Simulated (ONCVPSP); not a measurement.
# An ONCV potential for Gd, from input to tests

Do these settings give a usable potential? It is generated, then checked for transferability, scattering, ghosts and hardness.

The numbers are computed with ONCVPSP 4.0.1 (LDA (Perdew-Wang 92), scalar-relativistic, spin-unpolarised reference atom).

**1. Starting point**

Typed settings, in words:

| Item | Value |
| --- | --- |
| element | gadolinium (Gd, Z = 64) |
| type | optimised norm-conserving Vanderbilt (ONCV) |
| frozen core | [Kr] 4d10 |
| valence charge | 18 |
| reference configuration | 4f7 5s2 5p6 5d1 6s0.5 (charge +1.5) |
| partial waves | 5s+6s: rc 1.95 bohr, ncon 5, nbas 8, qcut 5.6 1/bohr, 2 projectors; 5p: rc 1.60 bohr, ncon 4, nbas 9, qcut 4.5 1/bohr, 1 projector; 5d: rc 2.10 bohr, ncon 5, nbas 8, qcut 4.1 1/bohr, 2 projectors, debl 3.5 Ha; 4f: rc 1.30 bohr, ncon 4, nbas 9, qcut 12.2 1/bohr, 2 projectors, debl 0.5 Ha |
| local potential | polynomial inside 1.10 bohr (lpopt 4, dvloc0 2 Ha) |
| core correction | not asked for |

The nodes and maxima of the atom's own shells, from an earlier all-electron run, set the scale for the radii.

All-electron outer shells of the reference configuration (LDA (PZ), scalar-relativistic, ld1.x):

```tsv
shell	level (eV)	outermost node (bohr)	outermost maximum (bohr)
4d	-157.63	0.27	0.56
5s	-59.92	0.65	1.20
5p	-37.37	0.70	1.35
4f	-18.95	–	0.56
6s	-12.38	1.59	3.09
5d	-11.95	0.79	1.92
6p	-8.33	1.88	3.87
```

**2. Generating the potential**

Gd.dat reads:

```
# ATOM AND REFERENCE CONFIGURATION
# atsym  z   nc   nv     iexc    psfile
  Gd 64.00    9    5  -001012      upf
#
#   n    l    f
    1    0    2.00
    2    0    2.00
    2    1    6.00
    3    0    2.00
    3    1    6.00
    3    2   10.00
    4    0    2.00
    4    1    6.00
    4    2   10.00
    4    3    7.00
    5    0    2.00
    5    1    6.00
    5    2    1.00
    6    0    0.50
#
# PSEUDOPOTENTIAL AND OPTIMIZATION
# lmax
    3
#
#   l,   rc,      ep,       ncon, nbas, qcut
    0    1.95    0.00    5    8    5.60
    1    1.60    0.00    4    9    4.50
    2    2.10    0.00    5    8    4.10
    3    1.30    0.00    4    9   12.20
#
# LOCAL POTENTIAL
# lloc, lpopt,  rc(5),   dvloc0
    4    4    1.10    2.00
#
# VANDERBILT-KLEINMAN-BYLANDER PROJECTORs
# l, nproj, debl
    0    2    2.10
    1    1    1.70
    2    2    3.50
    3    2    0.50
#
# MODEL CORE CHARGE
# icmod, fcfact, rcfact
    0    0.00    0.00
#
# LOG DERIVATIVE ANALYSIS
# epsh1, epsh2, depsh
   -4.00    5.00    0.02
#
# OUTPUT GRID
# rlmax, drl
    6.00    0.01
#
# TEST CONFIGURATIONS
# ncnf
    4
# nvcnf
#   n    l    f
    5
    4    3    7.00
    5    0    2.00
    5    1    6.00
    5    2    1.00
    6    0    2.00
#
    5
    4    3    7.00
    5    0    2.00
    5    1    6.00
    5    2    1.00
    6    0    1.00
#
    5
    4    3    7.00
    5    0    2.00
    5    1    6.00
    5    2    1.00
    6    0    0.00
#
    5
    4    3    6.00
    5    0    2.00
    5    1    6.00
    5    2    0.00
    6    0    0.00
#
```

The run is started by

```bash
oncvpsp.x < Gd.dat > Gd.out
```

What the program wrote to Gd.out (without the consistency checks and plot data):

```text
ONCVPSP  (Optimized Norm-Conservinng Vanderbilt PSeudopotential)
scalar-relativistic version 4.0.1

#   n    l    f        energy (Ha)
    1    0    2.00    -1.8399545E+03
    2    0    2.00    -3.0415079E+02
    2    1    6.00    -2.7081703E+02
    3    0    2.00    -6.7695775E+01
    3    1    6.00    -5.7369700E+01
    3    2   10.00    -4.3708932E+01
    4    0    2.00    -1.3911036E+01
    4    1    6.00    -1.0505100E+01
    4    2   10.00    -5.7928659E+00
    4    3    7.00    -6.9634697E-01
    5    0    2.00    -2.2021353E+00
    5    1    6.00    -1.3735295E+00
    5    2    1.00    -4.3913389E-01
    6    0    0.50    -4.5467683E-01

Reference configufation results
  iterations    26
  all-electron total energy (Ha)   -1.12631131D+04

Begin loop to  construct optimized pseudo wave functions
and semi-local pseudopoentials for all angular momenta

Calculating optimized projector #   1

 for l=   0

    Fraction of norm inside rc  0.911139
    Optimizing pswf for qcut=   5.61 a_B^-1,  ecut=  15.74 Ha
    Residual kinetic energy error=  4.82D-04 Ha

    Energy error per electron        Cutoff
         Ha          eV             Ha
         0.01000     0.27211       11.32
         0.00100     0.02721       14.61
         0.00010     0.00272       36.68
         0.00001     0.00027       45.54

Calculating optimized projector #   2

 for l=   0

    Fraction of norm inside rc  0.066423
    Optimizing pswf for qcut=   5.61 a_B^-1,  ecut=  15.74 Ha
    Residual kinetic energy error=  1.91D-04 Ha

    Energy error per electron        Cutoff
         Ha          eV             Ha
         0.01000     0.27211        9.42
         0.00100     0.02721       13.40
         0.00010     0.00272       17.58
         0.00001     0.00027       41.84

Calculating optimized projector #   1

 for l=   1

    Fraction of norm inside rc  0.583325
    Optimizing pswf for qcut=   4.49 a_B^-1,  ecut=  10.07 Ha
    Residual kinetic energy error=  6.71D-03 Ha

    Energy error per electron        Cutoff
         Ha          eV             Ha
         0.01000     0.27211        6.06
         0.00100     0.02721       62.78
         0.00010     0.00272      105.19
         0.00001     0.00027      134.65

   Wellstate for l =  2  n =  8
     eigenvalue =   3.0609
     asymptotic potential =   3.5609
     half-point radius =  4.1148

Calculating optimized projector #   1

 for l=   2

    Fraction of norm inside rc  0.419023
    Optimizing pswf for qcut=   4.11 a_B^-1,  ecut=   8.43 Ha
    Residual kinetic energy error=  9.85D-04 Ha

    Energy error per electron        Cutoff
         Ha          eV             Ha
         0.01000     0.27211        6.18
         0.00100     0.02721        8.44
         0.00010     0.00272       14.67
         0.00001     0.00027       29.95

Calculating optimized projector #   2

 for l=   2

    Fraction of norm inside rc  0.092634
    Optimizing pswf for qcut=   4.11 a_B^-1,  ecut=   8.43 Ha
    Residual kinetic energy error=  9.40D-03 Ha

    Energy error per electron        Cutoff
         Ha          eV             Ha
         0.01000     0.27211        8.39
         0.00100     0.02721       10.67
         0.00010     0.00272       18.92
         0.00001     0.00027       30.34

WARNING wellstate: negative energy specified for n= 5 l=  3
WARNING scattering state with energy  0.25000000
WARNING will be used for the first projector

   Wellstate for l =  3  n =  5
     eigenvalue =   0.2500
     asymptotic potential =   0.7500
     half-point radius =  4.5371

Calculating optimized projector #   1

 for l=   3

    Fraction of norm inside rc  0.851528
    Optimizing pswf for qcut=  12.19 a_B^-1,  ecut=  74.30 Ha
    Residual kinetic energy error=  1.50D-04 Ha

    Energy error per electron        Cutoff
         Ha          eV             Ha
         0.01000     0.27211       60.91
         0.00100     0.02721       68.02
         0.00010     0.00272       86.19
         0.00001     0.00027      208.87

Calculating optimized projector #   2

 for l=   3

    Fraction of norm inside rc  0.032862
    Optimizing pswf for qcut=  12.19 a_B^-1,  ecut=  74.30 Ha
    Residual kinetic energy error=  2.52D-05 Ha

    Energy error per electron        Cutoff
         Ha          eV             Ha
         0.01000     0.27211       50.72
         0.00100     0.02721       61.95
         0.00010     0.00272       69.78
         0.00001     0.00027       88.18

Construct Vanderbilt / Kleinmman-Bylander projectors

B matrix Hermiticity error, ll=   0
   1   2    1.7939E-04

  Orthonormal projector coefficients  1.0939E+01  1.7233E+00

B matrix Hermiticity error, ll=   2
   1   2    1.8533E-04

  Orthonormal projector coefficients  5.2530E+00  6.8056E-01

B matrix Hermiticity error, ll=   3
   1   2    1.2890E-04

  Orthonormal projector coefficients -1.8529E+01 -5.8298E+00

Pseudoatom total energy -107.228973

Diagnostic tests using Vanderbilt-Kleinman-Bylander pseudopotentials
  1 or more projectors used as specified by nproj input data

   l    rcore       rmatch      e in        delta e   norm test  slope test

   0   1.9561131   2.0155050  -2.2021353  -0.0000004   1.0001313   1.0001301
   0   1.9561131   2.0155050  -0.4546768   0.0000034   1.0000390   1.0000346

   1   1.6056859   1.6544380  -1.3735295  -0.0000094   0.9999982   1.0000197

   2   2.1016952   2.1655072  -0.4391339   0.0000017   1.0000318   1.0000377
   2   2.1016952   2.1655072   3.0608661   0.0000814   1.0002370   1.0002370

   3   1.3023607   1.3419032  -0.6963470   0.0000016   1.0002962   1.0002909
   3   1.3023607   1.3419032   0.2500000   0.0000026   1.0004647   1.0004647

 Testing for bound ghosts
   n   l    E NL Schr. Eq   E Basis Diag.   E Cutoff

   1   0       -2.202136       -2.202132     68.98
   2   0       -0.454673       -0.423758     68.98

   2   1       -1.373539       -1.373064    117.16

   3   2       -0.439132       -0.435464     77.78

   4   3       -0.696345       -0.695055    291.23

 Testing for highly-localized positive-energy ghosts
       l    <radius>/rc     E Basis Diag.   E Cutoff

       0        0.425249        3.299726     68.98  WARNING - GHOST(+)

Test configuration 0

   n   l     f        eae           eps        diff
   1   0  2.0000-1839.95445101
   2   0  2.0000 -304.15078577
   2   1  6.0000 -270.81702661
   3   0  2.0000  -67.69577492
   3   1  6.0000  -57.36969950
   3   2 10.0000  -43.70893226
   4   0  2.0000  -13.91103618
   4   1  6.0000  -10.50509952
   4   2 10.0000   -5.79286594
   4   3  7.0000   -0.69634697   -0.69634539    1.58D-06
   5   0  2.0000   -2.20213532   -2.20213569   -3.72D-07
   5   1  6.0000   -1.37352946   -1.37353885   -9.39D-06
   5   2  1.0000   -0.43913389   -0.43913220    1.70D-06
   6   0  0.5000   -0.45467683   -0.45467346    3.38D-06

    Total energies and differences
      AE_ref= -1.12631131D+04  AE_tst= -1.12631131D+04  dif=  0.00D+00
      PS_ref= -1.07228973D+02  PS_tst= -1.07228973D+02  dif= -4.38D-11
      PSP excitation error=  4.38D-11

Test configuration 1

   n   l     f        eae           eps        diff
   1   0  2.0000-1839.58252182
   2   0  2.0000 -303.78076381
   2   1  6.0000 -270.44687651
   3   0  2.0000  -67.32651584
   3   1  6.0000  -57.00042474
   3   2 10.0000  -43.33965182
   4   0  2.0000  -13.54158112
   4   1  6.0000  -10.13558318
   4   2 10.0000   -5.42331933
   4   3  7.0000   -0.32718721   -0.32649521    6.92D-04
   5   0  2.0000   -1.83279026   -1.83279949   -9.23D-06
   5   1  6.0000   -1.00566899   -1.00572870   -5.97D-05
   5   2  1.0000   -0.09886336   -0.09891628   -5.29D-05
   6   0  2.0000   -0.15689338   -0.15688529    8.09D-06

    Total energies and differences
      AE_ref= -1.12631131D+04  AE_tst= -1.12635660D+04  dif= -4.53D-01
      PS_ref= -1.07228973D+02  PS_tst= -1.07682006D+02  dif= -4.53D-01
      PSP excitation error=  1.11D-04

Test configuration 2

   n   l     f        eae           eps        diff
   1   0  2.0000-1839.82009663
   2   0  2.0000 -304.01721131
   2   1  6.0000 -270.68339737
   3   0  2.0000  -67.56258686
   3   1  6.0000  -57.23650401
   3   2 10.0000  -43.57572353
   4   0  2.0000  -13.77776827
   4   1  6.0000  -10.37180183
   4   2 10.0000   -5.65954852
   4   3  7.0000   -0.56322899   -0.56296815    2.61D-04
   5   0  2.0000   -2.06898949   -2.06900556   -1.61D-05
   5   1  6.0000   -1.24118815   -1.24122468   -3.65D-05
   5   2  1.0000   -0.31765592   -0.31767976   -2.38D-05
   6   0  1.0000   -0.35074742   -0.35074397    3.46D-06

    Total energies and differences
      AE_ref= -1.12631131D+04  AE_tst= -1.12633143D+04  dif= -2.01D-01
      PS_ref= -1.07228973D+02  PS_tst= -1.07430216D+02  dif= -2.01D-01
      PSP excitation error=  5.07D-05

Test configuration 3

   n   l     f        eae           eps        diff
   1   0  2.0000-1840.09721170
   2   0  2.0000 -304.29259313
   2   1  6.0000 -270.95890160
   3   0  2.0000  -67.83707025
   3   1  6.0000  -57.51100440
   3   2 10.0000  -43.85025930
   4   0  2.0000  -14.05243533
   4   1  6.0000  -10.64653880
   4   2 10.0000   -5.93433578
   4   3  7.0000   -0.83755099   -0.83785794   -3.07D-04
   5   0  2.0000   -2.34336610   -2.34333989    2.62D-05
   5   1  6.0000   -1.51360739   -1.51357917    2.82D-05
   5   2  1.0000   -0.56611276   -0.56607565    3.71D-05

    Total energies and differences
      AE_ref= -1.12631131D+04  AE_tst= -1.12628597D+04  dif=  2.53D-01
      PS_ref= -1.07228973D+02  PS_tst= -1.06975489D+02  dif=  2.53D-01
      PSP excitation error= -6.37D-05

Test configuration 4

   n   l     f        eae           eps        diff
   1   0  2.0000-1841.28085210
   2   0  2.0000 -305.50521222
   2   1  6.0000 -272.16762395
   3   0  2.0000  -69.08056880
   3   1  6.0000  -58.75368567
   3   2 10.0000  -45.09060344
   4   0  2.0000  -15.26575458
   4   1  6.0000  -11.85206805
   4   2 10.0000   -7.12722195
   4   3  6.0000   -1.98280556   -1.95098713    3.18D-02
   5   0  2.0000   -3.35913508   -3.35545213    3.68D-03
   5   1  6.0000   -2.47690136   -2.47410355    2.80D-03

    Total energies and differences
      AE_ref= -1.12631131D+04  AE_tst= -1.12605121D+04  dif=  2.60D+00
      PS_ref= -1.07228973D+02  PS_tst= -1.04644345D+02  dif=  2.58D+00
      PSP excitation error=  1.64D-02
```

It took 5.4 s on 1 thread of Intel Xeon 6975P-C, shared host.

The projector energies used in the f channel were -0.696, 0.250 Ha; the program set a typed value aside.

All-electron and pseudo partial waves u(r) = r·R(r), from the program's wave files:

| r (bohr) | 5d AE | 5d PS |
| --- | --- | --- |
| 0.105 | 0.1688 | 0.0007 |
| 0.210 | 0.1074 | 0.0053 |
| 0.315 | -0.1267 | 0.0174 |
| 0.420 | -0.2725 | 0.0394 |
| 0.525 | -0.2831 | 0.0728 |
| 0.630 | -0.2006 | 0.1177 |
| 0.735 | -0.0729 | 0.1733 |
| 0.840 | 0.0670 | 0.2376 |
| 0.945 | 0.2005 | 0.3077 |
| 1.050 | 0.3185 | 0.3798 |
| 1.155 | 0.4180 | 0.4497 |
| 1.260 | 0.4985 | 0.5134 |
| 1.365 | 0.5615 | 0.5678 |
| 1.470 | 0.6088 | 0.6114 |
| 1.575 | 0.6426 | 0.6436 |
| 1.680 | 0.6649 | 0.6653 |
| 1.785 | 0.6778 | 0.6779 |
| 1.890 | 0.6827 | 0.6827 |
| 1.995 | 0.6812 | 0.6812 |
| 2.100 | 0.6744 | 0.6744 |
| 2.205 | 0.6635 | 0.6635 |
| 2.310 | 0.6492 | 0.6492 |
| 2.415 | 0.6323 | 0.6323 |
| 2.520 | 0.6135 | 0.6134 |
| 2.625 | 0.5931 | 0.5931 |
| 2.730 | 0.5717 | 0.5717 |

**3. Transferability, from the output's test configurations**

The tests as a table, with energies relative to 4f7 5s2 5p6 5d1 6s0.5.

| valence configuration | charge | ΔE all-electron (eV) | error AE − PS (meV) |
| --- | --- | --- | --- |
| 4f7 5s2 5p6 5d1 6s2 | 0 | -12.325 | +3.0 |
| 4f7 5s2 5p6 5d1 6s1 | +1 | -5.475 | +1.4 |
| 4f7 5s2 5p6 5d1 6s0 | +2 | 6.896 | -1.7 |
| 4f6 5s2 5p6 5d0 6s0 | +4 | 70.778 | +446 |

**4. Scattering by logarithmic derivatives**

Taken from the files of the generation run. The phase is arctan(r·R′/R) of the radial function R, unwrapped, with energies in Ha. A pole is an energy at which the radial function vanishes at the test radius. The pseudo phase is shifted by a multiple of π to meet the all-electron one at the reference energy. Levels narrower than the energy grid can be missing from the poles. The last column is the largest difference on the grid between −0.5 and +0.5 Ha.

```tsv
channel	radius (bohr)	reference (Ha)	poles AE	poles PS	window around the reference with phases within 0.05 rad (Ha)	largest difference near zero (rad)
s	1.98	-0.45	-1.72	-1.72, 3.21	below 3.1	0.000
p	1.63	-1.37	0.85	0.46, 3.88	below 0.6	0.033
d	2.13	-0.44	0.84	0.84	the whole range	0.000
f	1.32	-0.70	-0.04	-0.04	the whole range	0.000
```

Phases (rad) along the scan:

| E (Ha) | p AE | p PS | s AE | s PS |
| --- | --- | --- | --- | --- |
| -3.98 | 1.090 | 1.077 | 1.216 | 1.216 |
| -3.50 | 0.971 | 0.953 | 1.105 | 1.105 |
| -3.02 | 0.754 | 0.729 | 0.778 | 0.778 |
| -2.54 | 0.314 | 0.282 | -0.674 | -0.674 |
| -2.06 | -0.402 | -0.418 | -1.421 | -1.421 |
| -1.58 | -0.946 | -0.948 | -1.613 | -1.613 |
| -1.10 | -1.218 | -1.219 | -1.721 | -1.721 |
| -0.62 | -1.363 | -1.370 | -1.819 | -1.819 |
| -0.14 | -1.454 | -1.470 | -1.948 | -1.948 |
| 0.34 | -1.518 | -1.551 | -2.180 | -2.180 |
| 0.82 | -1.568 | -1.636 | -2.740 | -2.743 |
| 1.30 | -1.611 | -1.774 | -3.691 | -3.700 |
| 1.78 | -1.651 | -2.396 | -4.196 | -4.204 |
| 2.26 | -1.692 | -4.296 | -4.402 | -4.411 |
| 2.74 | -1.738 | -4.557 | -4.508 | -4.524 |
| 3.22 | -1.795 | -4.645 | -4.573 | -4.727 |
| 3.70 | -1.872 | -4.697 | -4.619 | -7.738 |
| 4.18 | -1.991 | -4.736 | -4.654 | -7.784 |
| 4.66 | -2.205 | -4.770 | -4.682 | -7.815 |

**5. Convergence and ghost test**

From the same output: the cutoffs (Ha) at which the residual kinetic energy of the hardest occupied pseudo-wave falls to 1 and 0.1 mHa per electron are 68 Ha and 105 Ha.

The program's own ghost test: no bound ghost flagged; GHOST(+) flagged for s at 89.8 eV.

Cutoff (Ha) at which the first wave of each channel reaches a given error (Ha per electron):

| error | s | p | d | f |
| --- | --- | --- | --- | --- |
| 1.0e-02 | 11.3 | 6.1 | 6.2 | 60.9 |
| 3.2e-03 | 13.1 | 20.4 | 7.3 | 64.6 |
| 1.0e-03 | 14.6 | 62.8 | 8.4 | 68.0 |
| 3.2e-04 | 18.9 | 96.5 | 9.6 | 71.5 |
| 1.0e-04 | 36.7 | 105.2 | 14.7 | 86.2 |
| 3.2e-05 | 42.0 | 111.8 | 18.7 | 180.6 |
| 1.0e-05 | 45.5 | 134.6 | 29.9 | 208.9 |

**6. What came out**

```
                                                quantity                              value
  cutoffs for 1 and 0.1 mHa per electron, occupied waves                   68 Ha and 105 Ha
                                            bound ghosts                         none found
                                          GHOST(+) flags                         s at 90 eV
                            largest test error (AE − PS)  +446 meV, for 4f6 5s2 5p6 5d0 6s0
largest phase difference near zero energy, channels read                          0.033 rad
                 projector energies reset by the program                f: -0.696, 0.250 Ha
```

**Reading.** By total energies transferability is poor: the largest error is 446 meV on 70.8 eV, for 4f6 5s2 5p6 5d0 6s0. That test lies far up in energy; among those under 40 eV, nearer to bonding, the largest error is 3.0 meV. It counts as very hard, with 68 Ha needed at the looser tolerance. The program's ghost test flags no bound state. Of the channels read, p scatters worst near zero energy, by up to 0.03 rad. The program also flags highly localised states, GHOST(+) (s).
